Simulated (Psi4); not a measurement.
**MoO3 (molybdenum trioxide) at revPBE/def2-SVPD (core potential)**

What is the vertical singlet–triplet gap of MoO3 (molybdenum trioxide) at revPBE/def2-SVPD (core potential)? 

The results are computed with Psi4 1.11.

12 further runs of the same task are left out: 12 that didn't finish.

## 1. Starting point

The species is MoO3 (4 atoms), meant as a singlet with charge 0. As SMILES, `[O]=[Mo](=[O])=[O]`. The coordinates come from a PBE0-D4/def2-TZVP relaxation.

Bond lengths: O1–Mo2 1.692 Å, Mo2–O3 1.692 Å, Mo2–O4 1.692 Å. Angles: O1–Mo2–O3 110.3°, O1–Mo2–O4 110.3°, O3–Mo2–O4 110.3°.

## 2. The energy at revPBE/def2-SVPD (core potential)

job.json

```json
{
 "schema_name": "qcschema_input",
 "schema_version": 1,
 "molecule": {
  "schema_name": "qcschema_molecule",
  "schema_version": 2,
  "symbols": ["O", "Mo", "O", "O"],
  "geometry": [-1.82925489, -0.28308097, 2.38577923, -0.26097118, -0.63589284, -0.37851214, 2.84781727, -1.14819759, 0.16780768, -0.65233346, 1.95322092, -2.21362518],
  "molecular_charge": 0,
  "molecular_multiplicity": 1,
  "fix_symmetry": "c1",
  "fix_com": true,
  "fix_orientation": true
 },
 "driver": "energy",
 "model": {
  "method": "revpbe",
  "basis": "def2-SVPD"
 },
 "keywords": {
  "reference": "rks",
  "puream": true,
  "e_convergence": 1e-09,
  "d_convergence": 1e-08,
  "scf_type": "pk",
  "dft_radial_points": 99,
  "dft_spherical_points": 590,
  "scf_properties": ["MULLIKEN_CHARGES", "DIPOLE", "LOWDIN_CHARGES"]
 }
}
```

Command:

```
$ psi4 --qcschema job.json -n 1 --memory 1600MB
```

stdout:

```text
[...]
    !!!  WARNING: ECP capability is in beta. Please check occupations closely.  !!!
[...]
  Running in c1 symmetry.
[...]
  Nuclear repulsion =  141.662163929513753
[...]
  Multiplicity = 1
[...]
  Nalpha       = 19
  Nbeta        = 19
[...]
    Number of basis functions: 103
[...]
   @RKS iter   1:  -292.26093485679172    7.86467e-01   1.83789e-02 DIIS/ADIIS
[...]
   @RKS iter  14:  -293.79493903725705   -3.92220e-12   5.64155e-09 DIIS
[...]
    Orbital Energies [Eh]
    ---------------------
    Doubly Occupied:
       1A    -18.802651     2A    -18.802639     3A    -18.802613
       4A     -2.550017     5A     -1.599359     6A     -1.599347
       7A     -1.590935     8A     -0.842223     9A     -0.827365
      10A     -0.827350    11A     -0.396054    12A     -0.396049
      13A     -0.375786    14A     -0.375767    15A     -0.370568
      16A     -0.304718    17A     -0.284673    18A     -0.284672
      19A     -0.275906
[...]
  @RKS Final Energy:  -293.79493903725705
   => Energetics <=
    Nuclear Repulsion Energy =            141.6621639295137527
    One-Electron Energy =                -708.2966451917159247
    Two-Electron Energy =                 306.3500737565931331
    DFT Exchange-Correlation Energy =     -33.5105315316480556
    Empirical Dispersion Energy =           0.0000000000000000
    VV10 Nonlocal Energy =                  0.0000000000000000
    Total Energy =                       -293.7949390372570520
[...]
 Multipole Moments:
 ------------------------------------------------------------------------------------
     Multipole            Electronic (a.u.)      Nuclear  (a.u.)        Total (a.u.)
 ------------------------------------------------------------------------------------
 L = 1.  Multiply by 2.5417464519 to convert [e a0] to [Debye]
 Dipole X            :          0.0319679           -0.7237652           -0.6917972
 Dipole Y            :          3.2645168           -4.7269609           -1.4624441
 Dipole Z            :          1.6911808           -2.5794761           -0.8882953
 Magnitude           :                                                    1.8456421
[...]
  Mulliken Charges: (a.u.)
   Center  Symbol    Alpha    Beta     Spin     Total
       1     O     4.34561  4.34561  0.00000 -0.69122
       2    MO     5.96319  5.96319  0.00000  2.07361
       3     O     4.34562  4.34562  0.00000 -0.69124
       4     O     4.34558  4.34558  0.00000 -0.69115
   Total alpha = 19.00000, Total beta = 19.00000, Total charge =  0.00000
  Lowdin Charges: (a.u.)
   Center  Symbol    Alpha    Beta     Spin     Total
       1     O     4.22594  4.22594  0.00000 -0.45189
       2    MO     6.32219  6.32219  0.00000  1.35563
[...]
```

The result, in JSON:

```text
{
 "driver": "energy",
 "model": {
  "method": "revpbe",
  "basis": "def2-SVPD"
 },
 "success": true,
 "return_result": -293.79493903725705,
 "properties": {
  "calcinfo_nbasis": 103,
  "calcinfo_nmo": 103,
  "calcinfo_nalpha": 19,
  "calcinfo_nbeta": 19,
  "calcinfo_natom": 4,
  "nuclear_repulsion_energy": 141.66216392951375,
  "return_energy": -293.79493903725705,
  "scf_one_electron_energy": -708.2966451917159,
  "scf_two_electron_energy": 306.35007375659313,
  "scf_xc_energy": -33.510531531648056,
  "scf_dipole_moment": [-0.6917972283332513, -1.4624441240660158, -0.8882953487019658],
  "scf_total_energy": -293.79493903725705,
  "scf_iterations": 14
 }
}
```

It took 21 s on 1 thread of AMD EPYC 7R43 (Zen 3), shared host; peak memory 0.63 GiB.

## 3. The triplet at the same level

job.in

```
memory 1.6 GB

molecule m {
  0 3
  O     -0.968000    -0.149800     1.262500
  Mo    -0.138100    -0.336500    -0.200300
  O      1.507000    -0.607600     0.088800
  O     -0.345200     1.033600    -1.171400
  symmetry c1
}

set {
  reference uks
  puream true
  e_convergence 1e-09
  d_convergence 1e-08
  scf_type pk
  dft_radial_points 99
  dft_spherical_points 590
  maxiter 100
}

result, w = energy('revpbe/def2-SVPD', return_wfn=True)
oeprop(w, 'MAYER_INDICES', 'MULLIKEN_CHARGES', 'LOWDIN_CHARGES', title='REVPBE')
print_variables()
```

Command:

```
$ psi4 -n 1 job.in job.out
```

job.out, shortened:

```text
[...]
    !!!  WARNING: ECP capability is in beta. Please check occupations closely.  !!!
[...]
  Running in c1 symmetry.
[...]
  Nuclear repulsion =  141.662163783728460
[...]
  Multiplicity = 3
[...]
  Nalpha       = 20
  Nbeta        = 18
[...]
    Number of basis functions: 103
[...]
   @UKS iter   1:  -292.77099763921734    3.45474e-01   1.44531e-02 DIIS/ADIIS
[...]
   @UKS iter  22:  -293.71394989191350   -1.98952e-12   9.89913e-09 DIIS
[...]
   @S^2 Observed:                2.008389851E+00
[...]
  @UKS Final Energy:  -293.71394989191350
   => Energetics <=
    Nuclear Repulsion Energy =            141.6621637837284595
    One-Electron Energy =                -707.3207848546090872
    Two-Electron Energy =                 305.4038338166237736
    DFT Exchange-Correlation Energy =     -33.4591626376566893
    Empirical Dispersion Energy =           0.0000000000000000
    VV10 Nonlocal Energy =                  0.0000000000000000
    Total Energy =                       -293.7139498919135008
[...]
 Multipole Moments:
 ------------------------------------------------------------------------------------
     Multipole            Electronic (a.u.)      Nuclear  (a.u.)        Total (a.u.)
 ------------------------------------------------------------------------------------
 L = 1.  Multiply by 2.5417464519 to convert [e a0] to [Debye]
 Dipole X            :         -4.6743504            4.4055885           -0.2687619
 Dipole Y            :         -9.8832056            9.3146935           -0.5685120
 Dipole Z            :         -6.0018026            5.6567727           -0.3450298
 Magnitude           :                                                    0.7172757
[...]
  Mulliken Charges: (a.u.)
   Center  Symbol    Alpha    Beta     Spin     Total
       1     O     4.49734  4.12124  0.37610 -0.61857
       2    MO     6.50817  5.63609  0.87209  1.85574
       3     O     4.49737  4.12120  0.37617 -0.61858
       4     O     4.49712  4.12147  0.37565 -0.61859
   Total alpha = 20.00000, Total beta = 18.00000, Total charge = -0.00000
  Lowdin Charges: (a.u.)
   Center  Symbol    Alpha    Beta     Spin     Total
       1     O     4.40456  3.98203  0.42253 -0.38659
       2    MO     6.78647  6.05370  0.73276  1.15983
[...]
```

It took 42 s on 1 thread of AMD EPYC 7R43 (Zen 3), shared host; peak memory 0.63 GiB.

## 4. Summary of results

At revPBE/def2-SVPD (core potential):

| quantity | value |
| --- | --- |
| singlet: total energy | -293.79494 Eh |
| singlet: dipole moment | 4.69 D |
| singlet: HOMO energy | -7.51 eV |
| singlet: LUMO energy | -5.38 eV |
| singlet: HOMO–LUMO gap | 2.12 eV |
| triplet: total energy | -293.71395 Eh |
| triplet: dipole moment | 1.82 D |
| triplet: HOMO energy (highest over α and β) | -5.66 eV |
| triplet: ⟨S²⟩ | 2.008 |
| vertical energy of the triplet above the singlet | 2.204 eV |

What this shows: At this shape the triplet lies 2.20 eV (213 kJ/mol) above the singlet. Mulliken charges (singlet) run from -0.69 on O3 to +2.07 on Mo2; in a basis this large or diffuse they mean little.
